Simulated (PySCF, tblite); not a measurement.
# C6H12BBrS: geometry, infrared bands and NMR shifts

Aim: predict the infrared bands and NMR shifts of C6H12BBrS (`CS[C@]1(BBr)C[C@@H](C)C1`).

The runs use tblite 0.8.0 and PySCF 2.14.0, with density-fitted response routines of our own; the level of theory stands in each step. All values are computed, except where a source is named. Atoms are numbered from 0 throughout.

**1. The molecule as given**

21 atoms, charge 0, multiplicity 1; geometry from: force field or distance geometry start.

Bonds of the start (Å): C0–S1 1.84, S1–C2 1.82, C2–B3 1.56, B3–Br4 1.99, C2–C5 1.53, C5–C6 1.52, C6–C7 1.50, C6–C8 1.52, C8–C2 1.53, C0–H9 1.09, C0–H10 1.11, C0–H11 1.11, B3–H12 1.18, C5–H13 1.10, C5–H14 1.11, C6–H15 1.09, C7–H16 1.12, C7–H17 1.11, C7–H18 1.10, C8–H19 1.09, C8–H20 1.12.

**2. Relaxing the molecule with GFN2-xTB**

Job settings and geometry (Å):

```
{"job": {"kind": "relax", "xc": "GFN2-xTB", "basis": "xTB"}, "charge": 0, "multiplicity": 1}
C      2.798700    -1.044100    -0.608300
S      1.288000    -0.390100    -1.433500
C      0.451600     0.615100    -0.169400
B      1.266300     1.804100     0.425100
Br     0.431200     2.960900     1.816900
C     -0.204300    -0.338300     0.826300
C     -1.248800    -0.532000    -0.264600
C     -2.630600    -0.821300     0.227400
C     -0.984800     0.931200    -0.581900
H      3.684300    -0.912900    -1.232600
H      2.953500    -0.432500     0.307200
H      2.652000    -2.100400    -0.290100
H      2.199300     2.228100    -0.151900
H      0.420000    -1.218600     1.050200
H     -0.579200     0.255100     1.683200
H     -0.879000    -1.158700    -1.082800
H     -3.320900    -0.147600    -0.346000
H     -2.910200    -1.869100    -0.023800
H     -2.761900    -0.606600     1.298800
H     -1.130600     1.220600    -1.624800
H     -1.503500     1.573900     0.174200
```

Started as:

```bash
$ OMP_NUM_THREADS=1 python probes_run.py task.json out
```

One launch serves the whole session: the jobs run in the order shown.

The log of the run:

```text
step      E/eV     max force
  0    -748.53592    2.436
  1    -748.84569    1.327
  2    -749.05464    0.772
  3    -749.13487    0.710
  4    -749.20965    0.729
  5    -749.26945    0.509
  6    -749.30133    0.379
  7    -749.32261    0.337
  8    -749.34173    0.413
  9    -749.35843    0.369
 10    -749.37384    0.343
 11    -749.38765    0.288
 12    -749.40010    0.272
 13    -749.41123    0.290
 14    -749.41899    0.194
 15    -749.42420    0.168
 16    -749.42947    0.181
 17    -749.43532    0.198
 18    -749.44086    0.175
 19    -749.44559    0.164
 20    -749.44981    0.158
 21    -749.45412    0.194
 22    -749.45866    0.153
 23    -749.46293    0.139
 24    -749.46736    0.194
 25    -749.47332    0.240
 26    -749.48122    0.228
 27    -749.48947    0.191
 28    -749.49665    0.163
 29    -749.50302    0.170
 30    -749.50930    0.239
 31    -749.51542    0.211
 32    -749.52053    0.158
 33    -749.52508    0.199
 34    -749.53056    0.236
 35    -749.53777    0.232
 36    -749.54510    0.193
 37    -749.54865    0.259
 38    -749.55021    0.253
 39    -749.55480    0.106
 40    -749.55693    0.081
 41    -749.56180    0.093
 42    -749.56376    0.115
 43    -749.56617    0.107
 44    -749.56800    0.101
 45    -749.57056    0.084
 46    -749.57198    0.082
 47    -749.57365    0.094
 48    -749.57526    0.082
 49    -749.57687    0.098
 50    -749.57820    0.105
 51    -749.57950    0.096
 52    -749.58105    0.102
 53    -749.58290    0.092
 54    -749.58466    0.100
 55    -749.58589    0.081
 56    -749.58652    0.074
 57    -749.58685    0.062
 58    -749.58728    0.042
 59    -749.58763    0.031
 60    -749.58786    0.034
 61    -749.58809    0.035
 62    -749.58835    0.040
 63    -749.58866    0.043
 64    -749.58906    0.038
 65    -749.58956    0.049
 66    -749.59016    0.055
 67    -749.59077    0.059
 68    -749.59127    0.055
 69    -749.59172    0.046
 70    -749.59221    0.046
 71    -749.59278    0.050
 72    -749.59335    0.048
 73    -749.59382    0.053
 74    -749.59421    0.042
 75    -749.59466    0.053
 76    -749.59534    0.066
 77    -749.59631    0.079
 78    -749.59733    0.070
 79    -749.59819    0.071
 80    -749.59897    0.066
 81    -749.59977    0.070
 82    -749.60066    0.066
 83    -749.60150    0.066
 84    -749.60207    0.050
 85    -749.60243    0.030
 86    -749.60273    0.037
 87    -749.60304    0.033
 88    -749.60330    0.040
 89    -749.60355    0.056
 90    -749.60384    0.042
 91    -749.60468    0.047
 92    -749.60539    0.062
 93    -749.60642    0.077
 94    -749.60726    0.068
 95    -749.60825    0.066
 96    -749.60943    0.064
 97    -749.61049    0.055
 98    -749.61071    0.145
 99    -749.61146    0.056
100    -749.61182    0.049
101    -749.61262    0.050
102    -749.61320    0.053
103    -749.61385    0.053
104    -749.61438    0.054
105    -749.61503    0.054
106    -749.61591    0.060
107    -749.61699    0.086
108    -749.61735    0.103
109    -749.61865    0.073
110    -749.61929    0.063
111    -749.62039    0.053
112    -749.62102    0.050
113    -749.62184    0.059
114    -749.62227    0.048
115    -749.62262    0.036
116    -749.62286    0.026
117    -749.62302    0.025
118    -749.62313    0.022
119    -749.62323    0.025
120    -749.62338    0.025
121    -749.62356    0.025
122    -749.62375    0.028
123    -749.62392    0.027
124    -749.62404    0.027
125    -749.62417    0.032
126    -749.62434    0.036
127    -749.62463    0.038
128    -749.62486    0.042
129    -749.62515    0.043
130    -749.62542    0.037
131    -749.62570    0.034
132    -749.62592    0.030
133    -749.62610    0.027
134    -749.62627    0.026
135    -749.62648    0.036
136    -749.62677    0.036
137    -749.62714    0.054
138    -749.62750    0.050
139    -749.62777    0.032
140    -749.62792    0.022
141    -749.62804    0.023
142    -749.62816    0.024
143    -749.62830    0.025
144    -749.62848    0.028
145    -749.62872    0.037
146    -749.62905    0.055
147    -749.62948    0.062
148    -749.63006    0.056
149    -749.63090    0.071
150    -749.63178    0.170
151    -749.63359    0.168
152    -749.63604    0.154
153    -749.64074    0.209
154    -749.63367    0.639
155    -749.64261    0.156
156    -749.63406    0.530
157    -749.64631    0.175
158    -749.64562    0.328
159    -749.65126    0.162
160    -749.65422    0.164
161    -749.65983    0.487
162    -749.67034    0.235
163    -749.68487    0.236
164    -749.69354    0.306
165    -749.69097    0.357
166    -749.70600    0.303
167    -749.71180    0.263
168    -749.72120    0.343
169    -749.74207    0.507
170    -749.73401    0.729
171    -749.77424    0.352
172    -749.78986    0.399
173    -749.80517    0.471
174    -749.81991    0.267
175    -749.82999    0.256
176    -749.83663    0.176
177    -749.84143    0.128
178    -749.84485    0.092
179    -749.84662    0.100
180    -749.84794    0.109
181    -749.84953    0.087
182    -749.85075    0.112
183    -749.85187    0.083
184    -749.85370    0.087
185    -749.85517    0.110
186    -749.85699    0.107
187    -749.85830    0.090
188    -749.85922    0.054
189    -749.85989    0.046
190    -749.86045    0.046
191    -749.86096    0.046
192    -749.86145    0.045
193    -749.86193    0.042
194    -749.86238    0.038
195    -749.86276    0.040
196    -749.86307    0.041
197    -749.86329    0.037
198    -749.86347    0.029
199    -749.86363    0.034
200    -749.86385    0.032
201    -749.86413    0.033
202    -749.86441    0.027
203    -749.86463    0.024
204    -749.86476    0.023
205    -749.86487    0.017
206    -749.86495    0.014
207    -749.86502    0.015
208    -749.86507    0.013
209    -749.86512    0.013
210    -749.86516    0.013
211    -749.86521    0.015
212    -749.86525    0.014
213    -749.86529    0.013
214    -749.86533    0.014
215    -749.86539    0.016
216    -749.86547    0.022
217    -749.86560    0.025
218    -749.86577    0.028
219    -749.86599    0.029
220    -749.86630    0.041
221    -749.86653    0.075
222    -749.86722    0.070
223    -749.86797    0.079
224    -749.86911    0.085
225    -749.86949    0.046
226    -749.86899    0.191
227    -749.87005    0.032
228    -749.87027    0.024
229    -749.87081    0.094
230    -749.87117    0.063
231    -749.87163    0.043
232    -749.87181    0.031
233    -749.87199    0.019
234    -749.87209    0.026
235    -749.87219    0.024
236    -749.87222    0.074
237    -749.87242    0.030
238    -749.87254    0.020
239    -749.87274    0.031
240    -749.87287    0.031
241    -749.87301    0.033
242    -749.87317    0.021
243    -749.87327    0.019
244    -749.87332    0.017
245    -749.87338    0.012
246    -749.87341    0.032
247    -749.87345    0.021
248    -749.87350    0.018
249    -749.87361    0.020
250    -749.87374    0.025
251    -749.87394    0.028
252    -749.87418    0.034
253    -749.87448    0.041
254    -749.87489    0.052
255    -749.87540    0.070
256    -749.87538    0.128
257    -749.87639    0.051
258    -749.87673    0.031
259    -749.87709    0.031
260    -749.87723    0.032
261    -749.87739    0.033
262    -749.87752    0.027
263    -749.87759    0.018
264    -749.87764    0.014
265    -749.87767    0.014
266    -749.87770    0.010
```

Along the way: (not every step is listed)

```csv
step,energy from step 0 (eV),largest force (eV/Å)
0,0.0000,2.4355
1,-0.3098,1.3267
2,-0.5187,0.7716
3,-0.5989,0.7101
4,-0.6737,0.7288
5,-0.7335,0.5090
6,-0.7654,0.3795
7,-0.7867,0.3366
8,-0.8058,0.4130
33,-0.9892,0.1993
58,-1.0514,0.0417
83,-1.0656,0.0663
108,-1.0814,0.1033
133,-1.0902,0.0271
158,-1.1097,0.3284
183,-1.3159,0.0830
208,-1.3291,0.0131
233,-1.3361,0.0195
258,-1.3408,0.0312
261,-1.3415,0.0326
262,-1.3416,0.0273
263,-1.3417,0.0183
264,-1.3417,0.0139
265,-1.3417,0.0136
266,-1.3418,0.0102
```

Close pairs (by a distance rule), those that changed most:

```csv
bond,before (Å),after (Å),change (Å)
S1–B3,2.876,2.060,-0.815
B3–Br4,1.993,1.929,-0.064
S1–C2,1.819,1.874,+0.055
C7–H16,1.122,1.088,-0.034
C8–H20,1.120,1.089,-0.031
C0–H11,1.113,1.085,-0.027
C0–H10,1.112,1.086,-0.026
C7–H17,1.113,1.088,-0.025
```

The final coordinates are the input of the step that follows.

**3. Vibrational analysis with GFN2-xTB**

Job settings and geometry (Å):

```
{"job": {"kind": "ir", "xc": "GFN2-xTB", "basis": "xTB"}, "charge": 0, "multiplicity": 1}
C      2.937250    -0.587094    -0.209172
S      1.940259     0.674965    -1.064076
C      0.253721     0.489926    -0.268863
B      0.940722     1.716086     0.406456
Br     1.673179     1.541895     2.182400
C     -0.161614    -0.841916     0.339192
C     -1.541607    -0.669685    -0.329692
C     -2.632696    -0.224879     0.627754
C     -0.961217     0.472765    -1.188585
H      3.973920    -0.363992    -0.442016
H      2.782015    -0.539121     0.864271
H      2.675233    -1.566265    -0.597352
H      0.745971     2.805214     0.015936
H      0.384023    -1.704221    -0.041361
H     -0.154104    -0.872442     1.429239
H     -1.878343    -1.536777    -0.900976
H     -3.532377     0.046033     0.079050
H     -2.879887    -1.027157     1.320126
H     -2.304886     0.639276     1.201545
H     -0.731687     0.167463    -2.208722
H     -1.536796     1.396869    -1.215626
```

The log of the run:

```text
mode    cm-1     km/mol
  1      42.4      0.63
  2      93.4      0.13
  3     110.9      1.67
  4     123.2      0.50
  5     151.5      2.66
  6     164.3      1.65
  7     218.6      1.37
  8     235.8      5.20
  9     286.3     19.16
 10     307.6     12.13
 11     335.2     48.97
 12     376.7      2.40
 13     417.3      0.53
 14     491.9      3.06
 15     619.4      6.96
 16     708.3     25.92
 17     720.5      9.38
 18     793.4     82.13
 19     845.5      5.86
 20     858.5      1.14
 21     893.3      2.62
 22     944.7      3.77
 23     945.9     15.02
 24     950.1      3.44
 25     960.3      3.75
 26    1017.6    114.77
 27    1054.8      6.09
 28    1076.9     18.53
 29    1109.7      0.09
 30    1119.1      3.83
 31    1134.0     15.32
 32    1203.5      0.23
 33    1228.9      0.13
 34    1237.6     14.27
 35    1250.7      2.20
 36    1295.2      7.49
 37    1317.7      7.87
 38    1330.8      8.56
 39    1413.8      5.52
 40    1423.8      6.59
 41    1445.5      2.44
 42    1460.5      2.23
 43    1472.6      2.02
 44    1497.7      2.39
 45    1500.4      1.26
 46    2624.0     72.75
 47    2959.2     33.92
 48    2985.2     18.46
 49    2992.9     35.27
 50    2999.2     21.17
 51    3004.9     24.60
 52    3029.2     33.73
 53    3032.9     46.54
 54    3033.4      5.85
 55    3038.3     23.54
 56    3046.3      0.75
 57    3056.5      1.15
```

Which atoms move in the most intense modes:

```csv
cm⁻¹,km/mol,atoms
335,49.0,"B3 42 %, S1 18 %"
793,82.1,H12 72 %
1018,114.8,H12 63 %
2624,72.8,H12 92 %
2959,33.9,H15 87 %
2993,35.3,"H19 62 %, H20 22 %"
3029,33.7,"H17 53 %, H16 37 %"
3033,46.5,"H16 42 %, H17 30 %, H18 19 %"
```

**4. NMR shieldings: PBE0/pcSseg-1**

Same as in step 3 but for these lines:

```diff
@@ -1,2 +1,2 @@
-{"job": {"kind": "ir", "xc": "GFN2-xTB", "basis": "xTB"}, "charge": 0, "multiplicity": 1}
+{"job": {"kind": "nmr", "xc": "PBE0", "basis": "pcSseg-1"}, "charge": 0, "multiplicity": 1}
 C      2.937250    -0.587094    -0.209172
```

Method: GIAO PBE0/pcSseg-1 NMR shielding, non-relativistic, gas phase.

The log of the run:

```text
coarse grid: 79576 points
cycle   1  E = -3231.9413085383  dE = -8.630e-02  |g| = 7.698e-01  |ddm| = 4.282e+00
cycle   2  E = -3231.9371446629  dE =  4.164e-03  |g| = 5.301e-01  |ddm| = 8.882e-01
cycle   3  E = -3231.9787802363  dE = -4.164e-02  |g| = 2.076e-01  |ddm| = 6.965e-01
cycle   4  E = -3231.9894152026  dE = -1.063e-02  |g| = 5.365e-02  |ddm| = 2.790e-01
cycle   5  E = -3231.9900429496  dE = -6.277e-04  |g| = 1.300e-02  |ddm| = 6.282e-02
cycle   6  E = -3231.9900839755  dE = -4.103e-05  |g| = 2.623e-03  |ddm| = 1.472e-02
cycle   7  E = -3231.9900853123  dE = -1.337e-06  |g| = 8.815e-04  |ddm| = 3.808e-03
final grid: 167744 points
cycle   8  E = -3231.9900246667  dE =  2.394e-09  |g| = 1.185e-03  |ddm| = 3.824e-03
cycle   9  E = -3231.9900243391  dE =  3.275e-07  |g| = 1.652e-03  |ddm| = 3.211e-03
cycle  10  E = -3231.9900250198  dE = -6.807e-07  |g| = 1.275e-04  |ddm| = 1.881e-03
cycle  11  E = -3231.9900250240  dE = -4.203e-09  |g| = 2.239e-05  |ddm| = 1.511e-04
cycle  12  E = -3231.9900250241  dE = -1.000e-10  |g| = 8.466e-06  |ddm| = 3.474e-05
converged SCF energy = -3231.9900250241

GIAO shielding tensors (ppm)
atom      isotropic    diamagn.    paramagn.     s11        s22        s33       span
  0 C      170.868     251.720     -80.853    155.706    163.502    193.395     37.689
  1 S      653.696    1057.304    -403.608    397.028    604.313    959.746    562.717
  2 C      130.862     253.708    -122.846     92.185    134.370    166.031     73.846
  3 B       97.524     190.289     -92.766     75.008    107.961    109.602     34.595
  4 Br    2701.374    3124.238    -422.864   2470.874   2763.998   2869.251    398.377
  5 C      154.131     248.096     -93.965    133.198    152.008    177.186     43.988
  6 C      160.907     252.546     -91.639    153.915    161.019    167.787     13.871
  7 C      163.396     246.293     -82.897    148.470    158.155    183.563     35.093
  8 C      145.481     248.241    -102.760    130.716    134.197    171.529     40.813
  9 H       30.113      28.142       1.970     24.658     25.849     39.830     15.172
 10 H       29.417      30.700      -1.284     22.139     31.531     34.579     12.440
 11 H       29.872      31.155      -1.283     24.438     27.404     37.774     13.336
 12 H       27.699      29.067      -1.368     23.422     27.097     32.579      9.157
 13 H       29.170      33.169      -3.999     24.668     30.138     32.705      8.038
 14 H       29.652      32.511      -2.859     25.162     30.620     33.173      8.011
 15 H       29.237      32.353      -3.116     23.688     28.394     35.628     11.940
 16 H       30.532      28.285       2.247     26.036     27.340     38.220     12.184
 17 H       30.507      28.769       1.739     26.352     27.456     37.714     11.362
 18 H       30.472      30.194       0.278     25.508     31.849     34.059      8.551
 19 H       28.936      31.387      -2.451     24.642     28.252     33.916      9.274
 20 H       29.717      31.745      -2.028     25.869     27.584     35.699      9.830
```

Wall time 2 min (1 thread of Arm Neoverse N1, shared host); peak memory 1.1 GiB.

The references, computed at this level on geometries of the same kind, shield at (ppm): 1H TMS 31.72, 13C TMS 186.9, 11B BF3·OEt2 100.1, 33S CS2 504, 79Br HBr 2622. Their shielding less the atom's gives the shift. The references are single molecules in the gas phase. Atoms listed in one row are averaged.

```csv
atoms,environment,σ (ppm),δ (ppm),δ scaled to CDCl3
C2,fully substituted sp3 carbon bonded to B and S,130.9,56.1,48.4
"C5, C8",sp3 CH2 in a ring,149.8,37.1,34.3
C6,sp3 CH in a ring,160.9,26.0,23.5
C7,methyl carbon,163.4,23.5,21.0
C0,methyl carbon bonded to S,170.9,16.1,9.3
H12,,27.70,4.02,–
"H13, H19",hydrogen on an sp3 CH2 in a ring,29.05,2.66,2.62
H15,hydrogen on an sp3 CH in a ring,29.24,2.48,2.44
"H14, H20",hydrogen on an sp3 CH2 in a ring,29.68,2.03,2.02
"H9, H10, H11",hydrogen on a methyl carbon bonded to S,29.80,1.92,1.91
"H16, H17, H18",hydrogen on a methyl carbon,30.50,1.21,1.25
S1,,654,-150,–
B3,,97.5,2.5,–
Br4,bromine bonded to B,2701,-79,–
```

The scaled column applies a straight-line fit of computed shieldings to shifts measured in CDCl3, with any fitted terms for Cl, Br or S neighbours (root-mean-square error 0.16 ppm for H, 1.9 ppm for C).

Charges from the same density, by scheme (e):

```csv
atoms,Mulliken,IAO,Hirshfeld,ESP fit
C0,-0.37,-0.50,-0.11,-0.32
S1,0.05,0.31,0.14,-0.06
C2,-0.63,-0.13,-0.05,0.40
B3,0.30,-0.18,0.00,-0.16
Br4,-0.30,-0.10,-0.10,-0.16
"C5, C8",0.00,-0.26,-0.07,-0.44
C6,-0.39,-0.09,-0.02,0.46
C7,-0.19,-0.42,-0.12,-0.58
```

Mayer bond orders: C0–S1 0.98, S1–C2 0.89, C2–B3 0.82, B3–Br4 1.00, C2–C5 0.97, C5–C6 1.01, C6–C7 1.02, C6–C8 1.02, C8–C2 0.97.

Ring of atoms C2, C5, C6, C8: NICS(0) -0.9, NICS(1) -0.2, NICS(1)zz 3.9 ppm (means of both faces).

**5. What came out**

| quantity | value |
| --- | --- |
| strongest single infrared mode (GFN2-xTB) | 1018 cm⁻¹, 115 km/mol |
| zero-point energy (GFN2-xTB) | 105.8 kcal/mol |
| 13C shifts against TMS (PBE0/pcSseg-1, means over atoms taken as alike) | 56.1, 37.1, 26.0, 23.5, 16.1 ppm |
| 1H shifts against TMS (PBE0/pcSseg-1, means over atoms taken as alike) | 4.02, 2.66, 2.48, 2.03, 1.92, 1.21 ppm |
| 33S shifts against CS2 (PBE0/pcSseg-1) | -150 ppm |
| 11B shifts against BF3·OEt2 (PBE0/pcSseg-1) | 2.5 ppm |
| 79Br shifts against HBr (PBE0/pcSseg-1) | -79 ppm |

What this shows: The optimisation took 266 steps and gained 1.342 eV; among the close pairs (by a distance rule), S1–B3 changed most, from 2.876 to 2.060 Å. All 57 modes are real, so the xTB geometry is a minimum. The strongest single mode, at 1018 cm⁻¹, moves mainly H12. Unscaled tight-binding wavenumbers are off by several per cent, some by more. Its intensities can rank the bands wrongly. At PBE0/pcSseg-1: The largest span, 563 ppm, is at S1, where the paramagnetic term is -404 ppm. Spin-orbit coupling is left out, which matters for shieldings and couplings at and beside the heavy atoms.
